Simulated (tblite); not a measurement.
# GFN1-xTB run of C2H2BBrCl− (SMILES C#C[BH-](Cl)Br)

What is the vertical ionisation energy of C2H2BBrCl− at GFN1-xTB? 

The calculation is run with tblite 0.8.0.

8 further runs of the same task are left out: 1 that didn't finish, 7 set aside as unsound or not needed.

## (1) The molecule

C2H2BBrCl−: 7 atoms, total charge -1, spin state singlet. SMILES: `C#C[BH-](Cl)Br`. The coordinates come from a GFN2-xTB relaxation.

Bond lengths: C1–C2 1.202 Å, C2–B3 1.548 Å, B3–Cl4 1.907 Å, B3–Br5 2.029 Å, C1–H6 1.054 Å, B3–H7 1.197 Å. Angles: C1–C2–B3 177.9°, C2–B3–Cl4 107.8°, C2–B3–Br5 109.1°, Cl4–B3–Br5 109.6°, C2–C1–H6 179.1°, C2–B3–H7 114.7°, Cl4–B3–H7 107.6°, Br5–B3–H7 108.0°.

## (2) Energy and forces at GFN1-xTB

The input, molecule.xyz:

```xyz
7
start geometry
C     -1.323830     0.439790     1.204590
C     -0.524010     0.181820     0.345860
B      0.546460    -0.154750    -0.720000
Cl     0.773140    -2.048390    -0.740480
Br     2.295670     0.734440    -0.205610
H     -2.036720     0.658870     1.948770
H      0.269290     0.188230    -1.833130
```

The input, calc.py:

```python
import json
import numpy as np
from tblite.interface import Calculator
from tblite.interface import symbols_to_numbers

symbols = list(map(str, np.loadtxt("molecule.xyz", skiprows=2, usecols=0, dtype=str, ndmin=1)))
numbers = np.array(symbols_to_numbers(symbols))
positions = np.loadtxt("molecule.xyz", skiprows=2, usecols=(1, 2, 3), ndmin=2) / 0.529177210903

tb = Calculator("GFN1-xTB", numbers, positions, charge=-1, uhf=0)
wfn = tb.singlepoint()

print(f"total energy: {wfn.get('energy') * 2625.4996:.8f} kJ/mol")
eps = np.atleast_2d(wfn.get("orbital-energies")) * 27.211386
occ = np.atleast_2d(wfn.get("orbital-occupations"))
filled = occ.sum(axis=0) if eps.shape[0] == 1 else occ[0]
homo = np.nonzero(filled > 0.5)[0].max()
print("  MO   occupation   energy/eV")
for i in range(max(0, homo - 4), min(eps.shape[1], homo + 5)):
    print(f"{i + 1:4d} {filled[i]:10.4f} {eps[0, i]:12.4f}")
mu = wfn.get("dipole") * 2.541746
print(f"Dipole moment: {np.linalg.norm(mu):.4f} D, components " + " ".join(f"{c:.4f}" for c in mu))
q = wfn.get("charges")
g = wfn.get("gradient")
print("atom     charge      dE/dx        dE/dy        dE/dz   (Eh/bohr)")
for i, s in enumerate(symbols):
    print(f"{s:<2}{i + 1:<3} {q[i]:9.4f} {g[i, 0]:12.7f} {g[i, 1]:12.7f} {g[i, 2]:12.7f}")
print(f"gradient norm {np.linalg.norm(g):.6f} Eh/bohr")
out = {k: np.asarray(wfn.get(k)).tolist() for k in ("energy", "gradient", "charges", "dipole", "orbital-energies", "orbital-occupations")}
out.update(symbols=symbols, positions=(positions * 0.529177210903).tolist())
json.dump(out, open("results.json", "w"))
```

On the command line:

```sh
python calc.py
```

Output:

```text
------------------------------------------------------------
  cycle        total energy    energy error   density error
------------------------------------------------------------
      1     -15.05553281649  -1.5224556E+01   6.0631501E-01
      2     -15.08501543337  -2.9482617E-02   3.6653810E-01
      3     -15.08474070194   2.7473143E-04   5.0306511E-02
      4     -15.08592196185  -1.1812599E-03   1.2408216E-02
      5     -15.08602458465  -1.0262280E-04   3.6084418E-03
      6     -15.08602791668  -3.3320319E-06   7.1601944E-04
      7     -15.08602806528  -1.4859947E-07   4.1455055E-05
      8     -15.08602806774  -2.4595277E-09   1.6776217E-05
------------------------------------------------------------

 total:                                   0.005 sec
total energy: -39608.36065743 kJ/mol
  MO   occupation   energy/eV
  10     2.0000      -7.2765
  11     2.0000      -7.0656
  12     2.0000      -6.2838
  13     2.0000      -5.5329
  14     2.0000      -5.3807
  15     0.0000      -0.6245
  16     0.0000      -0.5330
  17     0.0000       1.1941
  18     0.0000       1.7238
Dipole moment: 5.4810 D, components -4.0532 3.2045 1.8287
atom     charge      dE/dx        dE/dy        dE/dz   (Eh/bohr)
C 1     -0.1842    0.0034213   -0.0010971   -0.0029580
C 2     -0.0905   -0.0038318    0.0029630    0.0057052
B 3      0.1961    0.0015233   -0.0104416    0.0017725
Cl4     -0.5145   -0.0011693    0.0146185    0.0004348
Br5     -0.2576   -0.0089726   -0.0041035   -0.0037963
H 6      0.0007    0.0039827   -0.0019073   -0.0042136
H 7     -0.1500    0.0050463   -0.0000321    0.0030554
gradient norm 0.024315 Eh/bohr
```

Run time: 0.18 s. Hardware: 1 thread of Intel Xeon Platinum 8259CL at 2.50GHz (Skylake/Cascade Lake), shared host.

## (3) Doublet neutral C2H2BBrCl: the polarisability at GFN1-xTB

The input, script.py:

```python
import json
import numpy as np
from tblite.interface import Calculator
from tblite.library import ffi
from tblite.interface import symbols_to_numbers

geometry = """
C     -1.323830     0.439790     1.204590
C     -0.524010     0.181820     0.345860
B      0.546460    -0.154750    -0.720000
Cl     0.773140    -2.048390    -0.740480
Br     2.295670     0.734440    -0.205610
H     -2.036720     0.658870     1.948770
H      0.269290     0.188230    -1.833130
"""
lines = [l.split() for l in geometry.strip().splitlines()]
symbols = [l[0] for l in lines]
numbers = np.array(symbols_to_numbers(symbols))
positions = np.array([l[1:4] for l in lines], float) / 0.5291772

def dipole(field):
    calc = Calculator("GFN1-xTB", numbers, positions, charge=0, uhf=1)
    calc.set("verbosity", 0)
    calc.set("accuracy", 0.01)
    calc.set("guess", 0)  # sad
    calc.add("electric-field", ffi.new("double[3]", list(field)))
    return calc.singlepoint()

F = 0.002  # field step, atomic units
sp = dipole([0.0, 0.0, 0.0])
alpha = np.array([(dipole(F * v).get('dipole') - dipole(-F * v).get('dipole')) / (2 * F) for v in np.eye(3)])
print(f"E = {sp.get('energy'):.8f} Eh")
print("polarizability tensor (bohr^3)")
for row in alpha:
    print("".join(f"{v:12.4f}" for v in row))
w = np.linalg.eigvalsh((alpha + alpha.T) / 2)
print("principal values", np.round(w, 3), " isotropic %.3f" % w.mean())
out = {k: np.asarray(sp.get(k)).tolist() for k in ("energy", "gradient", "charges", "dipole", "orbital-energies", "orbital-occupations")}
out.update(symbols=symbols, positions=(positions * 0.529177210903).tolist(), alpha=alpha.tolist())
json.dump(out, open("results.json", "w"))
```

On the command line:

```sh
python script.py
```

Output:

```text
E = -14.75491629 Eh
polarizability tensor (bohr^3)
    114.7088     -7.9553    -17.3635
     -7.9325    137.0844     19.3045
    -17.3998     19.3591     89.9109
principal values [ 77.561 114.598 149.545]  isotropic 113.901
```

It took 0.24 s on 1 thread of Intel Xeon Platinum 8259CL at 2.50GHz (Skylake/Cascade Lake), shared host.

## (4) What came out

At GFN1-xTB:

| quantity | value |
| --- | --- |
| singlet C2H2BBrCl−: total energy | -15.08603 Eh |
| singlet C2H2BBrCl−: HOMO energy | -5.38 eV |
| singlet C2H2BBrCl−: LUMO energy | -0.62 eV |
| singlet C2H2BBrCl−: HOMO–LUMO gap | 4.76 eV |
| singlet C2H2BBrCl−: largest force on an atom | 0.754 eV/Å |
| doublet neutral C2H2BBrCl: total energy | -14.75492 Eh |
| doublet neutral C2H2BBrCl: dipole moment | 1.66 D |
| doublet neutral C2H2BBrCl: HOMO energy (as the program lists it) | -12.05 eV |
| doublet neutral C2H2BBrCl: LUMO energy (as the program lists it) | -6.43 eV |
| doublet neutral C2H2BBrCl: largest force on an atom | 1.800 eV/Å |
| doublet neutral C2H2BBrCl: mean static polarisability | 113.9 bohr³ |
| vertical detachment energy (to the doublet neutral) | 9.010 eV |

**Reading.** The vertical ionisation energy comes to 9.01 eV (869 kJ/mol). The largest force (singlet C2H2BBrCl−) is 0.75 eV/Å: the shape isn't a stationary point for this species at this level. xTB total energies overstate such differences by several eV unless an empirical shift is taken off; none is applied here. Mulliken charges (singlet C2H2BBrCl−) run from -0.51 on Cl4 to +0.20 on B3.
